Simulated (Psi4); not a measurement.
**CH5GaO2 (SMILES [CH3][Ga]([OH])[OH]): wB97X/cc-pVDZ**

Aim: the energy change on altering one bond length of CH5GaO2 at wB97X/cc-pVDZ, from 2 runs. 

The calculation is run with Psi4 1.11.

## Step 1: Starting point

CH5GaO2: 9 atoms, total charge 0, spin state singlet. As SMILES, `[CH3][Ga]([OH])[OH]`. The coordinates come from a PBE0-D4/def2-TZVP relaxation. This is one conformer, not always the lowest.

Bond lengths: C1–Ga2 1.941 Å, Ga2–O3 1.791 Å, Ga2–O4 1.791 Å, C1–H5 1.090 Å, C1–H6 1.091 Å, C1–H7 1.091 Å, O3–H8 0.959 Å, O4–H9 0.959 Å. Some angles: C1–Ga2–O3 121.3°, C1–Ga2–O4 121.2°, O3–Ga2–O4 117.5°, Ga2–C1–H5 110.5°, Ga2–C1–H6 109.9°, Ga2–C1–H7 110.2°, Ga2–O3–H8 115.4°, Ga2–O4–H9 115.3°, H5–C1–H6 108.9°, H5–C1–H7 109.4°.

## Step 2: Energy and forces at wB97X/cc-pVDZ

Contents of ch5gao2.json:

```json
{
 "schema_name": "qcschema_input",
 "schema_version": 1,
 "molecule": {
  "schema_name": "qcschema_molecule",
  "schema_version": 2,
  "symbols": ["C", "Ga", "O", "O", "H", "H", "H", "H", "H"],
  "geometry": [0.26361679, 1.39953117, -2.61840452, -0.04214089, -0.34090659, 0.59507476, 0.44956585, -3.68024163, 0.83752662, -0.82335367, 1.33565842, 3.42947497, 0.49095085, 0.04629829, -4.15342905, 1.89974167, 2.65487623, -2.58533431, -1.41086952, 2.5509413, -2.96460234, 0.26682933, -4.37377112, 2.5012415, -0.92728861, 0.32049755, 4.92651601],
  "molecular_charge": 0,
  "molecular_multiplicity": 1,
  "fix_symmetry": "c1"
 },
 "driver": "gradient",
 "model": {
  "method": "wb97x",
  "basis": "cc-pVDZ"
 },
 "keywords": {
  "reference": "rks",
  "puream": true,
  "e_convergence": 1e-09,
  "d_convergence": 1e-08,
  "scf_type": "pk",
  "dft_radial_points": 99,
  "dft_spherical_points": 590
 }
}
```

The run is started by

```bash
$ psi4 --qcschema ch5gao2.json -n 1 --memory 1600MB
```

stdout:

```text
[...]
  Running in c1 symmetry.
[...]
  Nuclear repulsion =  287.743780300615242
[...]
  Multiplicity = 1
[...]
  Nalpha       = 29
  Nbeta        = 29
[...]
    Number of basis functions: 94
[...]
   @RKS iter   1: -2115.79422471797807   -3.92267e+00   1.18746e-02 DIIS/ADIIS
[...]
   @RKS iter  12: -2116.45062016195197   -1.09139e-11   4.26913e-09 DIIS
[...]
    Orbital Energies [Eh]
    ---------------------
    Doubly Occupied:
       1A   -372.411221     2A    -45.976874     3A    -40.733742
       4A    -40.729304     5A    -40.729007     6A    -19.186919
       7A    -19.186696     8A    -10.264548     9A     -5.615011
      10A     -3.906598    11A     -3.897793    12A     -3.895682
      13A     -1.094994    14A     -1.088622    15A     -0.958402
      16A     -0.957187    17A     -0.955511    18A     -0.952874
      19A     -0.940903    20A     -0.815006    21A     -0.600727
      22A     -0.572488    23A     -0.509847    24A     -0.505872
      25A     -0.475851    26A     -0.419313    27A     -0.413554
      28A     -0.400041    29A     -0.392703
[...]
  @RKS Final Energy: -2116.45062016195197
   => Energetics <=
    Nuclear Repulsion Energy =            287.7437803006152421
    One-Electron Energy =               -3519.3737759150726561
    Two-Electron Energy =                1191.6256014228833919
    DFT Exchange-Correlation Energy =     -76.4462259703778244
    Empirical Dispersion Energy =           0.0000000000000000
    VV10 Nonlocal Energy =                  0.0000000000000000
    Total Energy =                      -2116.4506201619519743
[...]
 Multipole Moments:
 ------------------------------------------------------------------------------------
     Multipole            Electronic (a.u.)      Nuclear  (a.u.)        Total (a.u.)
 ------------------------------------------------------------------------------------
 L = 1.  Multiply by 2.5417464519 to convert [e a0] to [Debye]
 Dipole X            :         -0.2781937            0.2586837           -0.0195100
 Dipole Y            :         -1.5516078            1.4130302           -0.1385776
 Dipole Z            :          2.8237290           -2.5527135            0.2710155
 Magnitude           :                                                    0.3050144
[...]
  -Total Gradient:
     Atom            X                  Y                   Z
    ------   -----------------  -----------------  -----------------
       1        0.000645530227     0.003363004196    -0.005959935893
       2       -0.000321676877    -0.001956617403     0.003238133201
       3       -0.001046562591     0.002054702784     0.004078820166
       4        0.000647123449    -0.004492623455     0.000558484269
       5       -0.000659603096     0.003882255659     0.004654162595
       6       -0.004831121792    -0.003504836452    -0.000246748456
       7        0.004928741417    -0.003238685219     0.001008318688
       8        0.000281882770     0.002200578556    -0.003668916254
       9        0.000371808227     0.001789233244    -0.003818546668
[...]
```

It took 95 s on 1 thread of Intel Xeon 6975P-C (Granite Rapids), shared host; peak memory 1.2 GiB.

## Step 3: The distorted shape: a single-point energy at wB97X/cc-pVDZ

Contents of ch5gao2.xyz:

```xyz
9
CH5GaO2
C      0.121452     0.848032    -1.263735
Ga    -0.040348    -0.072968     0.436765
O      0.219852    -1.840068     0.565065
O     -0.453748     0.814232     1.936665
H      0.259800     0.024500    -2.197900
H      0.987252     1.512332    -1.246235
H     -0.764648     1.457332    -1.446935
H      0.123152    -2.207068     1.445465
H     -0.508748     0.277032     2.728865
```

Contents of calc.py:

```python
import psi4

psi4.set_memory('1600 MB')
psi4.set_num_threads(1)
psi4.set_output_file('psi4.out', False)

with open('ch5gao2.xyz') as f:
    atoms = ''.join(f.readlines()[2:])
molecule = psi4.geometry('0 1\n' + atoms + 'symmetry c1')

psi4.set_options({
    'basis': 'cc-pVDZ',
    'reference': 'rks',
    'puream': True,
    'e_convergence': 1e-09,
    'd_convergence': 1e-08,
    'scf_type': 'pk',
    'dft_radial_points': 99,
    'dft_spherical_points': 590,
})

E, wfn = psi4.energy("wb97x", molecule=molecule, return_wfn=True)
psi4.oeprop(wfn, "MAYER_INDICES", "WIBERG_LOWDIN_INDICES", "QUADRUPOLE")
print(f'total energy {E:.8f} hartree = {E * 27.211386:.5f} eV')
```

The run is started by

```bash
$ python calc.py
```

psi4.out:

```text
[...]
  Running in c1 symmetry.
[...]
  Nuclear repulsion =  286.985091811942880
[...]
  Multiplicity = 1
[...]
  Nalpha       = 29
  Nbeta        = 29
[...]
    Number of basis functions: 94
[...]
   @RKS iter   1: -2115.77264628951662   -3.97138e+00   1.19101e-02 DIIS/ADIIS
[...]
   @RKS iter  12: -2116.43918343586756   -1.00044e-11   4.67950e-09 DIIS
[...]
    Orbital Energies [Eh]
    ---------------------
    Doubly Occupied:
       1A   -372.412144     2A    -45.977761     3A    -40.734636
       4A    -40.730191     5A    -40.729899     6A    -19.187525
       7A    -19.187027     8A    -10.279469     9A     -5.615894
      10A     -3.907489    11A     -3.898659    12A     -3.896582
      13A     -1.095456    14A     -1.089082    15A     -0.959160
      16A     -0.958046    17A     -0.956400    18A     -0.953686
      19A     -0.941698    20A     -0.804239    21A     -0.600619
      22A     -0.572199    23A     -0.511206    24A     -0.484106
      25A     -0.476142    26A     -0.419743    27A     -0.412952
      28A     -0.400381    29A     -0.393109
[...]
  @RKS Final Energy: -2116.43918343586756
   => Energetics <=
    Nuclear Repulsion Energy =            286.9850918119428798
    One-Electron Energy =               -3517.8627553597443693
    Two-Electron Energy =                1190.8443717290538189
    DFT Exchange-Correlation Energy =     -76.4058916171197922
    Empirical Dispersion Energy =           0.0000000000000000
    VV10 Nonlocal Energy =                  0.0000000000000000
    Total Energy =                      -2116.4391834358675624
[...]
 Multipole Moments:
 ------------------------------------------------------------------------------------
     Multipole            Electronic (a.u.)      Nuclear  (a.u.)        Total (a.u.)
 ------------------------------------------------------------------------------------
 L = 1.  Multiply by 2.5417464519 to convert [e a0] to [Debye]
 Dipole X            :         -0.2997116            0.2758879           -0.0238236
 Dipole Y            :         -1.4343769            1.3106208           -0.1237561
 Dipole Z            :          2.9695205           -2.6688811            0.3006393
 Magnitude           :                                                    0.3259864
 L = 2.  Multiply by 1.3450342976 to convert [e a0^2] to [Debye ang]
 Quadrupole XX       :        -38.9230184           14.2236605          -24.6993579
 Quadrupole XY       :         21.7342873          -20.2821471            1.4521402
[...]
```

On the terminal:

```text
total energy -2116.43918344 hartree = -57591.24357 eV
```

Wall time 39 s (1 thread of Intel Xeon 6975P-C (Granite Rapids), shared host); peak memory 1.2 GiB.

## Step 4: What came out

Level: wB97X/cc-pVDZ.

```
                                                         quantity           value
                                        first shape: total energy  -2116.45062 Eh
                                       first shape: dipole moment          0.78 D
                                         first shape: HOMO energy       -10.69 eV
                                         first shape: LUMO energy         2.24 eV
                                       first shape: HOMO–LUMO gap        12.92 eV
                            first shape: largest force on an atom      0.353 eV/Å
                                    distorted shape: total energy  -2116.43918 Eh
                                   distorted shape: dipole moment          0.83 D
                                     distorted shape: HOMO energy       -10.70 eV
                                     distorted shape: LUMO energy         2.22 eV
                                   distorted shape: HOMO–LUMO gap        12.91 eV
energy change with the C1–H5 bond stretched from 1.090 to 1.253 Å        0.311 eV
```

What this shows: With the C1–H5 bond stretched from 1.090 to 1.253 Å the energy rises by 0.31 eV (30.0 kJ/mol). The first shape isn't relaxed at this level, so the change isn't measured from a minimum. The largest force (first shape) is 0.35 eV/Å: the shape isn't a stationary point for this species at this level.
